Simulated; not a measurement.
# AgW3: one candidate structure, part 3 of 4

Where does AgW3 go from the start given, Ni3Sn (D0_19) type (P6_3/mmc, No. 194)?

DFT PBE, scalar-relativistic, plane waves, PAW. Earlier steps stand in the parts before.

## Step 4: Rough relaxation on the coarse mesh

The input, input.yaml:

```yaml
crystal:
  lattice:
    - [5.7332569359, 0.0, 0.0]
    - [-2.8666284679, 4.9651461529, 0.0]
    - [0.0, 0.0, 4.6229044547]
  atoms:
    - { symbol: Ag, position: [0.3333333333, 0.6666666667, 0.25] }
    - { symbol: Ag, position: [0.6666666667, 0.3333333333, 0.75] }
    - { symbol: W, position: [0.8432433289, 0.6864866578, 0.25] }
    - { symbol: W, position: [0.1567566711, 0.8432433289, 0.75] }
    - { symbol: W, position: [0.3135133422, 0.1567566711, 0.25] }
    - { symbol: W, position: [0.1567566711, 0.3135133422, 0.75] }
    - { symbol: W, position: [0.8432433289, 0.1567566711, 0.25] }
    - { symbol: W, position: [0.6864866578, 0.8432433289, 0.75] }
basis:
  ecutwfc: 420
kpoints:
  mp_grid: { grid: [6, 6, 4] }
hamiltonian:
  xc: pbe
scf:
  occupations: { method: gaussian, width: 0.1 }
  lower_state_search: "off"
output:
  forces: true
  stress: true
  eigenvalues: true
relax:
  adjacent_minimum: "off"
  f_tol: 0.04
  max_steps: 70
  cell: { stress_tol: 0.4 }
```

Launch:

```console
dft run input.yaml --threads 1 --pin off --max-ram 2560MiB --backend cpu --events-out ev --progress --plain --runs-dir out
```

The program printed:

```text
Warning: RAYON_NUM_THREADS=1 ignored (pool sized by the plan → 1); use --threads N
Engine: dft, x86_64-unknown-linux-gnu
Pseudopotentials: kind: paw
Pseudopotential: Ag, paw, valence charge 19, recommended cutoff 420 eV (normal), Ag.paw
Pseudopotential: W, paw, valence charge 14, recommended cutoff 420 eV (normal), W.paw
Functional definition: PBE
  parameter kappa = 0.804
  parameter beta = 0.06672455060314922
  exchange = pbe_x(kappa = kappa, mu = beta*pi^2/3)
  correlation = pbe_c(beta = beta)
Crystal: 8 atoms, lattice volume = 131.598 Å³
Basis set: ecut = 420 eV, 2619 PW (Γ), exchange–correlation on 80×80×64 points (8 copies of the dense FFT grid, shifted against one another)
Bands: 74, of which v1, the nominal top of the filled ones, is band 61 counted from 1 (60 counted from 0)
Symmetry: 24 space group operations
Space group: P63/mmc (ITA 194), of the structure as read, at distance tolerance 5.1e-5 Å
k-points: 21 of 144
Non-local potential: Ag, projectors of the file, l = 0: 3, l = 1: 2, l = 2: 2, l = 3: 1
Non-local potential: W, projectors of the file, l = 0: 3, l = 1: 2, l = 2: 2, l = 3: 1
PAW form: soft (Blöchl's): semilocal exchange-correlation on the pseudo side does not see the compensation charge
PAW one-centre angular grid: Ag, 590 points (default); XC on 64 Gauss nodes
PAW one-centre angular grid: W, 590 points (default); XC on 64 Gauss nodes
Initial density: superposition of atomic densities (neutral atoms: chi_scale 0, normalization atom), corrected by the library's trained network
Initial wavefunctions: pseudopotential atomic-orbital guess
Functional: x = pbe(κ = 0.804, μ = 0.2195149727645171), c = pbe(β = 0.06672455060314922)
SCF iter   1: F=—  HF=-77486.002869 eV  |F-HF|=—  |Δ(HF+E_count)|=         —  Δρ=8.12e-3  dr2=1.68e-1  ethr=1.77e-3  ⟨swp⟩=5.0  Hψ=4910  notcnv=0  defer=1
preconditioner: auto → Kerker (q_TF=auto, 2.694 Å⁻¹)  [metal: Δε(μ)=0.025 eV  Ē_g=5.765 eV  σ=0.100 eV  W_gap=0.14  n_scr=44 (ndim 8)  ℏωp=24.7 eV  f_vac=0.000  D(μ)=7.03/eV (n_scr^D=70)]
SCF iter   2: F=—  HF=-77485.988061 eV  |F-HF|=—  |Δ(HF+E_count)|=   1.48e-2  Δρ=4.78e-3  dr2=7.00e-2  ethr=1.38e-4  ⟨swp⟩=1.0  Hψ=1806  notcnv=0  defer=1
SCF iter   3: F=—  HF=-77485.976156 eV  |F-HF|=—  |Δ(HF+E_count)|=   1.19e-2  Δρ=5.88e-4  dr2=6.03e-4  ethr=5.73e-5  ⟨swp⟩=2.0  Hψ=2000  notcnv=0  defer=1
SCF iter   4: F=—  HF=-77485.976064 eV  |F-HF|=—  |Δ(HF+E_count)|=   9.16e-5  Δρ=1.96e-4  dr2=5.15e-5  ethr=4.94e-7  ⟨swp⟩=2.0  Hψ=2007  notcnv=0  defer=1
SCF iter   5: F=—  HF=-77485.975992 eV  |F-HF|=—  |Δ(HF+E_count)|=   7.26e-5  Δρ=4.48e-5  dr2=3.44e-6  ethr=4.22e-8  ⟨swp⟩=2.0  Hψ=2043  notcnv=0  defer=1
SCF iter   6: F=—  HF=-77485.975991 eV  |F-HF|=—  |Δ(HF+E_count)|=   3.89e-7  Δρ=9.79e-6  dr2=1.28e-7  ethr=2.82e-9  ⟨swp⟩=2.0  Hψ=2050  notcnv=0  defer=1
SCF iter   7: F=-77485.975991 eV  HF=-77485.975991 eV  |F-HF|=6.11e-10  |Δ(HF+E_count)|=   5.11e-9  Δρ=1.53e-6  dr2=2.52e-9  ethr=8.20e-11  ⟨swp⟩=8.9  Hψ=5856  notcnv=0
SCF 1 converged in 7 iterations: F = -77485.975991 eV  dr2 = 2.52e-9
relax step   1: F+E_penalty+E_count = -77485.97599135 eV  Δ(F+E_penalty+E_count) = +0.000e0 eV  max|allowed force component| = 2.091e-2 eV/Å  Δτ_max = 0.0000 Å  P = +0.190 GPa  Ω = 131.598 Å³  (7 SCF iters, dr2 threshold 1.00e-7 eV, accepted)
Crystal: 8 atoms, lattice volume = 132.374 Å³
Basis set: ecut = 420 eV, 2607 PW (Γ), exchange–correlation on 80×80×64 points (8 copies of the dense FFT grid, shifted against one another)
Initial density: handed on by an earlier stage of this run
Initial wavefunctions: those handed on with the density
iter 1 solved again at ethr=5.62e-6 eV; its pass at ethr=3.10e-3 eV (dr2=6.86e-3 eV) is discarded
SCF iter   1: F=—  HF=-77485.978241 eV  |F-HF|=—  |Δ(HF+E_count)|=         —  Δρ=2.23e-3  dr2=7.08e-3  ethr=5.62e-6  ⟨swp⟩=2.0  Hψ=7451  notcnv=0
preconditioner: auto → Kerker (q_TF=auto, 2.691 Å⁻¹)  [metal: Δε(μ)=0.007 eV  Ē_g=5.806 eV  σ=0.100 eV  W_gap=0.04  n_scr=44 (ndim 8)  ℏωp=24.6 eV  f_vac=0.000  D(μ)=7.84/eV (n_scr^D=70)]
SCF iter   2: F=—  HF=-77485.977083 eV  |F-HF|=—  |Δ(HF+E_count)|=   1.16e-3  Δρ=1.24e-3  dr2=2.49e-3  ethr=5.62e-6  ⟨swp⟩=1.0  Hψ=1554  notcnv=0
SCF iter   3: F=—  HF=-77485.976486 eV  |F-HF|=—  |Δ(HF+E_count)|=   5.97e-4  Δρ=1.83e-4  dr2=7.34e-5  ethr=2.04e-6  ⟨swp⟩=2.0  Hψ=1965  notcnv=0
SCF iter   4: F=—  HF=-77485.976429 eV  |F-HF|=—  |Δ(HF+E_count)|=   5.74e-5  Δρ=6.73e-5  dr2=3.71e-6  ethr=6.02e-8  ⟨swp⟩=2.0  Hψ=2155  notcnv=0
iter 5 did not close the SCF: its close was put off for the readings that it lacked (scf_convergence_deferred on its scf_iter line)
SCF iter   5: F=-77485.976429 eV  HF=-77485.976429 eV  |F-HF|=1.89e-8  |Δ(HF+E_count)|=   4.74e-8  Δρ=1.03e-5  dr2=1.01e-7  ethr=3.04e-9  ⟨swp⟩=2.3  Hψ=2299  notcnv=0
SCF iter   6: F=-77485.976429 eV  HF=-77485.976429 eV  |F-HF|=6.69e-10  |Δ(HF+E_count)|=   7.44e-9  Δρ=1.79e-6  dr2=3.53e-9  ethr=8.24e-11  ⟨swp⟩=2.1  Hψ=4424  notcnv=0
SCF 2 converged in 6 iterations: F = -77485.976429 eV  dr2 = 3.53e-9
relax step   2: F+E_penalty+E_count = -77485.97642884 eV  Δ(F+E_penalty+E_count) = -4.375e-4 eV  max|allowed force component| = 3.674e-5 eV/Å  Δτ_max = 0.0075 Å  P = -0.507 GPa  Ω = 132.374 Å³  energy of the carried Pulay correction = -3.256e-4 eV  (6 SCF iters, dr2 threshold 8.00e-7 eV, accepted)
Crystal: 8 atoms, lattice volume = 131.854 Å³
iter 1 solved again at ethr=1.04e-6 eV; its pass at ethr=3.10e-3 eV (dr2=1.27e-3 eV) is discarded
SCF iter   1: F=—  HF=-77485.979401 eV  |F-HF|=—  |Δ(HF+E_count)|=         —  Δρ=1.00e-3  dr2=1.44e-3  ethr=1.04e-6  ⟨swp⟩=2.7  Hψ=6447  notcnv=0
preconditioner: auto → Kerker (q_TF=auto, 2.693 Å⁻¹)  [metal: Δε(μ)=0.020 eV  Ē_g=5.811 eV  σ=0.100 eV  W_gap=0.11  n_scr=44 (ndim 8)  ℏωp=24.6 eV  f_vac=0.000  D(μ)=7.28/eV (n_scr^D=70)]
SCF iter   2: F=—  HF=-77485.979158 eV  |F-HF|=—  |Δ(HF+E_count)|=   2.43e-4  Δρ=5.13e-4  dr2=3.88e-4  ethr=1.04e-6  ⟨swp⟩=1.8  Hψ=1681  notcnv=0
SCF iter   3: F=—  HF=-77485.978988 eV  |F-HF|=—  |Δ(HF+E_count)|=   1.70e-4  Δρ=1.23e-4  dr2=3.19e-5  ethr=3.18e-7  ⟨swp⟩=2.1  Hψ=2004  notcnv=0
SCF iter   4: F=—  HF=-77485.978980 eV  |F-HF|=—  |Δ(HF+E_count)|=   8.05e-6  Δρ=3.28e-5  dr2=9.52e-7  ethr=2.62e-8  ⟨swp⟩=2.0  Hψ=2130  notcnv=0
iter 5 did not close the SCF: its close was put off for the readings that it lacked (scf_convergence_deferred on its scf_iter line)
SCF iter   5: F=-77485.978980 eV  HF=-77485.978980 eV  |F-HF|=7.64e-9  |Δ(HF+E_count)|=   1.16e-7  Δρ=5.87e-6  dr2=2.71e-8  ethr=7.80e-10  ⟨swp⟩=2.0  Hψ=2716  notcnv=0
SCF iter   6: F=-77485.978980 eV  HF=-77485.978980 eV  |F-HF|=8.44e-10  |Δ(HF+E_count)|=   1.96e-9  Δρ=1.01e-6  dr2=1.65e-9  ethr=2.22e-11  ⟨swp⟩=1.4  Hψ=4186  notcnv=0
SCF 3 converged in 6 iterations: F = -77485.978980 eV  dr2 = 1.65e-9
relax step   3: F+E_penalty+E_count = -77485.97898030 eV  Δ(F+E_penalty+E_count) = -2.551e-3 eV  max|allowed force component| = 1.105e-2 eV/Å  Δτ_max = 0.0030 Å  P = +0.143 GPa  Ω = 131.854 Å³  energy of the carried Pulay correction = -1.111e-4 eV  (6 SCF iters, dr2 threshold 8.00e-7 eV, accepted)
Initial wavefunctions: pseudopotential atomic-orbital guess (no wavefunctions were taken with the density)
iter 1 solved again at ethr=1.98e-7 eV; its pass at ethr=3.10e-3 eV (dr2=2.42e-4 eV) is discarded
SCF iter   1: F=—  HF=-77485.979202 eV  |F-HF|=—  |Δ(HF+E_count)|=         —  Δρ=6.52e-5  dr2=1.60e-7  ethr=1.98e-7  ⟨swp⟩=3.0  Hψ=8342  notcnv=0
eigensolver tolerance schedule: the retry pair's looser diagonalisation over-reported the residual by 1505.94 of it (diagonalisation noise at 0.11 of the residual, at the tolerance the schedule requests for it); recorded, not acted on — ethr = c·dr2/N_el stays at c = 1.0e-1
preconditioner: auto → Kerker (q_TF=auto, 2.693 Å⁻¹)  [metal: Δε(μ)=0.018 eV  Ē_g=5.817 eV  σ=0.100 eV  W_gap=0.10  n_scr=44 (ndim 8)  ℏωp=24.6 eV  f_vac=0.000  D(μ)=7.31/eV (n_scr^D=70)]
SCF iter   2: F=—  HF=-77485.979142 eV  |F-HF|=—  |Δ(HF+E_count)|=   5.94e-5  Δρ=3.32e-5  dr2=4.13e-8  ethr=1.31e-10  ⟨swp⟩=3.2  Hψ=3010  notcnv=0
iter 3 did not close the SCF: its close was put off for the readings that it lacked (scf_convergence_deferred on its scf_iter line)
SCF iter   3: F=-77485.979145 eV  HF=-77485.979145 eV  |F-HF|=2.02e-9  |Δ(HF+E_count)|=   2.87e-6  Δρ=1.14e-6  dr2=3.71e-10  ethr=3.39e-11  ⟨swp⟩=1.2  Hψ=1729  notcnv=0
iter 4 did not close the SCF: its close was put off for the readings that it lacked (scf_convergence_deferred on its scf_iter line)
SCF iter   4: F=-77485.979145 eV  HF=-77485.979145 eV  |F-HF|=0.00e0  |Δ(HF+E_count)|=   2.17e-9  Δρ=2.82e-7  dr2=6.08e-11  ethr=1.00e-12  ⟨swp⟩=1.7  Hψ=1804  notcnv=0
iter 5 did not close the SCF: its close was put off for the readings that it lacked (scf_convergence_deferred on its scf_iter line)
SCF iter   5: F=-77485.979145 eV  HF=-77485.979145 eV  |F-HF|=2.91e-11  |Δ(HF+E_count)|=    0.00e0  Δρ=7.36e-8  dr2=8.38e-12  ethr=1.00e-12  ⟨swp⟩=1.0  Hψ=1554  notcnv=0
iter 6 did not close the SCF: its close was put off for the readings that it lacked (scf_convergence_deferred on its scf_iter line)
SCF iter   6: F=-77485.979145 eV  HF=-77485.979145 eV  |F-HF|=1.46e-11  |Δ(HF+E_count)|=  4.37e-11  Δρ=2.00e-8  dr2=4.58e-13  ethr=1.00e-12  ⟨swp⟩=1.0  Hψ=1554  notcnv=0
SCF iter   7: F=-77485.979145 eV  HF=-77485.979145 eV  |F-HF|=4.37e-11  |Δ(HF+E_count)|=  7.28e-11  Δρ=3.89e-9  dr2=2.43e-14  ethr=1.00e-12  ⟨swp⟩=1.0  Hψ=3192  notcnv=0
SCF 4 converged in 7 iterations: F = -77485.979145 eV  dr2 = 2.43e-14
relax step   4: F+E_penalty+E_count = -77485.97914534 eV  Δ(F+E_penalty+E_count) = -1.650e-4 eV  max|allowed force component| = 1.103e-2 eV/Å  Δτ_max = 0.0000 Å  P = +0.143 GPa  Ω = 131.854 Å³  stress off target by 2.08e-1 GPa  SCF on the basis re-selected at this cell (its energy is not comparable with the rows above)  (7 SCF iters)
basis re-selected at this cell: Δ(F+E_penalty+E_count) = -1.650e-4 eV, ΔP = -0.001 GPa vs the last step (what re-selecting the basis moved, of the pressure what is left beyond the Pulay correction that the steps carried, after the strain that the cell walked since its last selection, with what the two solves' SCF thresholds leave and, on support functions, any second-order correction that the steps lacked; it is no measure of the basis error at this ecutwfc). This SCF's stress stands 2.08e-1 GPa from its target on what of the cell is left free (relax.cell.stress_tol is 4.00e-1 GPa) and its largest allowed force component is 1.10e-2 eV/Å (relax.f_tol is 4.00e-2 eV/Å): within both
SCF converged after 7 iterations
Free energy (F): -77485.979145 eV
Harris-Foulkes:  -77485.979145 eV  (|F-HF|=4.37e-11)
Internal energy: -77485.942588 eV  (E = F + TS)
E sigma→0 (E₀):  -77485.960867 eV
Entropy (-TS):   -0.036557 eV (-4.570 meV/atom)
Fermi energy:    20.508927 eV
--- Per-component energies (eV) ---
  E_band       = -993.317958
  E_kinetic    = 3746.421840
  E_local      = -8379.988596  (includes V_loc(G=0)·N_el)
  E_nonlocal   = 161.091272
  E_hartree    = 3471.191961
  E_xc         = -1970.086394
  E_vxc        = -1901.309410  (∫ρ·V_xc dr)
  E_paw        = -59172.449907  (= ΣΔE_a)
  E_vpaw       = -1561.917240  (= ΣTr[D̂ρ^β])
  E_aug_tail   = 0.000242  (compensation charges beyond the density's cutoff)
  E_ewald      = -15342.123006
  E_smearing   = -0.036557  (= −TS)
  E_closure    = 0.000000  (closes the sum)
  Σ components = -77485.979145   (vs F -77485.979145, Δ=0.00e0)
--- Forces (eV/Å), atoms counted from 1 ---
  atom   1  Ag    -0.00000000     0.00000000     0.00000000
  atom   2  Ag     0.00000000    -0.00000000     0.00000000
  atom   3  W     -0.00000000    -0.01103098     0.00000000
  atom   4  W      0.00955311    -0.00551549     0.00000000
  atom   5  W      0.00955311     0.00551549     0.00000000
  atom   6  W      0.00000000     0.01103098     0.00000000
  atom   7  W     -0.00955311     0.00551549     0.00000000
  atom   8  W     -0.00955311    -0.00551549     0.00000000
  max |Σ_I F_I| component: 1.73e-17 eV/Å
--- Stress (GPa, compression-positive) ---
        0.110365       0.000000       0.000000
        0.000000       0.110365       0.000000
        0.000000       0.000000       0.207996
  P = ⅓ Tr σ = 0.1429 GPa (1.429 kbar)
--- Band table (eV; the first three rows and the last of 21) ---
  k-point 0: bands = ["-72.2082", "-72.2081", "-53.1229", "-53.0334", "-53.0334", "-53.0233", "-52.9843", "-52.9843", "-35.6508", "-35.6508", "-35.6498", "-35.6498", "-35.6470", "-35.6460", "-17.9138", "-17.8322", "-17.6835", "-17.5782", "-17.5782", "-17.5136", "-17.5136", "-17.4726", "-17.4726", "-17.2670", "-16.9813", "-16.9813", "-16.9566", "-16.9293", "-16.9293", "-16.9261", "-16.9261", "-16.8211", "11.7003", "14.1002", "14.3483", "14.3483", "14.4651", "14.4651", "14.5985", "14.6815", "14.6815", "15.4680", "15.4680", "15.5210", "15.9667", "17.0983", "17.5541", "17.5541", "17.6138", "18.2885", "18.2885", "18.9280", "18.9280", "19.2209", "19.2570", "19.2570", "19.5498", "19.9606", "19.9606", "20.0115", "20.4012", "20.4012", "20.9516", "23.0293", "23.0293", "23.1405", "23.1405", "23.2542", "23.2542", "23.7855", "23.7855", "24.0876", "25.0956", "25.2876"]
  k-point 1: bands = ["-72.2082", "-72.2081", "-53.1084", "-53.0380", "-53.0262", "-53.0262", "-52.9915", "-52.9915", "-35.6507", "-35.6507", "-35.6500", "-35.6500", "-35.6468", "-35.6461", "-17.9006", "-17.8447", "-17.7119", "-17.7119", "-17.6030", "-17.6030", "-17.5621", "-17.2490", "-17.2490", "-17.2226", "-17.0032", "-16.9900", "-16.9900", "-16.9546", "-16.9334", "-16.9334", "-16.9056", "-16.9056", "12.3331", "14.0804", "14.0804", "14.1453", "14.4085", "14.4085", "14.8144", "14.8907", "15.0792", "15.0792", "15.2915", "15.2915", "16.2509", "16.8119", "17.5294", "17.9980", "17.9980", "18.1317", "18.1317", "18.3736", "18.3792", "18.3792", "19.0128", "19.0128", "19.9341", "20.1679", "20.5159", "20.5159", "21.3012", "21.3012", "21.7230", "22.4962", "22.4962", "22.7759", "22.7759", "23.1768", "23.4492", "23.4492", "23.5429", "23.5429", "24.4112", "24.8517"]
  k-point 2: bands = ["-72.2081", "-72.2081", "-53.0733", "-53.0733", "-53.0089", "-53.0089", "-53.0089", "-53.0089", "-35.6504", "-35.6504", "-35.6504", "-35.6504", "-35.6464", "-35.6464", "-17.8713", "-17.8713", "-17.7234", "-17.7234", "-17.7234", "-17.7234", "-17.2653", "-17.2653", "-17.1140", "-17.1140", "-17.0384", "-17.0384", "-17.0384", "-17.0384", "-16.9307", "-16.9307", "-16.9307", "-16.9307", "13.7134", "13.7134", "14.1887", "14.1887", "14.1887", "14.1887", "15.0955", "15.0955", "15.1538", "15.1538", "15.1538", "15.1538", "15.4467", "15.4467", "18.1691", "18.1691", "18.1691", "18.1691", "18.2139", "18.2139", "18.6208", "18.6208", "18.6208", "18.6208", "20.6165", "20.6165", "21.1805", "21.1805", "21.1805", "21.1805", "21.9208", "21.9208", "22.4825", "22.4825", "22.4825", "22.4825", "23.5926", "23.5926", "23.5926", "23.5926", "23.8621", "23.8621"]
  k-point 20: bands = ["-72.2081", "-72.2081", "-53.0627", "-53.0627", "-53.0196", "-53.0196", "-53.0089", "-53.0089", "-35.6501", "-35.6501", "-35.6500", "-35.6500", "-35.6464", "-35.6464", "-17.7320", "-17.7320", "-17.6939", "-17.6939", "-17.6746", "-17.6746", "-17.2294", "-17.2294", "-17.1716", "-17.1716", "-17.1451", "-17.1451", "-17.0324", "-17.0324", "-17.0001", "-17.0001", "-16.9869", "-16.9869", "14.7128", "14.7128", "14.7609", "14.7609", "14.9529", "14.9529", "15.0743", "15.0743", "15.2270", "15.2270", "16.0178", "16.0178", "16.2271", "16.2271", "16.4780", "16.4780", "17.5646", "17.5646", "18.0414", "18.0414", "18.2801", "18.2801", "18.9785", "18.9785", "19.0114", "19.0114", "19.3019", "19.3019", "20.4362", "20.4362", "21.2468", "21.2468", "22.4554", "22.4554", "22.9190", "22.9190", "23.2117", "23.2117", "23.4454", "23.4454", "23.5755", "23.5755"]
--- Relaxed structure (3 steps of the walk, 3 accepted, 1 SCFs on fresh bases) ---
  F+E_penalty+E_count = -77485.97914534 eV   max|allowed force component| = 1.103e-2 eV/Å   (the final SCF, on the basis selected at the relaxed cell)
  cell:  # Å, volume = 131.8537 Å³
    - [5.751832522506576, -2.8961253194620876e-11, 0.0]
    - [-2.875916261228207, 4.981233082818704, 0.0]
    - [0.0, 0.0, 4.602029364131364]
  atoms:
    - { symbol: Ag, position: [0.33333333333333326, 0.6666666666666667, 0.25] }
    - { symbol: Ag, position: [0.6666666666666665, 0.33333333333333337, 0.7499999999999999] }
    - { symbol: W, position: [0.8436969245641746, 0.6873938491283494, 0.25] }
    - { symbol: W, position: [0.1563030754358251, 0.8436969245641748, 0.7499999999999999] }
    - { symbol: W, position: [0.31260615087165045, 0.15630307543582528, 0.25] }
    - { symbol: W, position: [0.1563030754358252, 0.3126061508716505, 0.7499999999999999] }
    - { symbol: W, position: [0.8436969245641744, 0.15630307543582525, 0.25] }
    - { symbol: W, position: [0.6873938491283493, 0.8436969245641748, 0.7499999999999999] }
```

It took 75 s on 1 thread of Intel Xeon Platinum 8259CL at 2.50GHz (Skylake/Cascade Lake), shared host; peak memory 0.56 GiB.

Step by step:

```
step  E - E(step 1) (eV/cell)  largest force component (eV/Å)  pressure (GPa)  volume (Å³)
   1                   0.0000                          0.0209            0.19       131.60
   2                  -0.0004                          0.0000           -0.51       132.37
   3                  -0.0030                          0.0111            0.14       131.85
   4                  -0.0032                          0.0110            0.14       131.85
```

Step 1 is the start. Step 4 repeats the geometry before it on a plane-wave basis chosen anew for that cell, so its energy need not be comparable with the rows above.

|  | before | after | change |
| --- | --- | --- | --- |
| a (Å) | 5.733 | 5.752 | +0.3 % |
| b (Å) | 5.733 | 5.752 | +0.3 % |
| c (Å) | 4.623 | 4.602 | -0.5 % |
| volume (Å³/atom) | 16.45 | 16.48 | +0.2 % |
| shortest distance (Å) | 2.696 | 2.697 | 0.0 % |
| space group (0.01 Å) | P6_3/mmc | P6_3/mmc | same |

Forces and stress were held to the start's 24 operations: a distortion of lower symmetry was not tested.

(Part 3 of 4 ends here.)
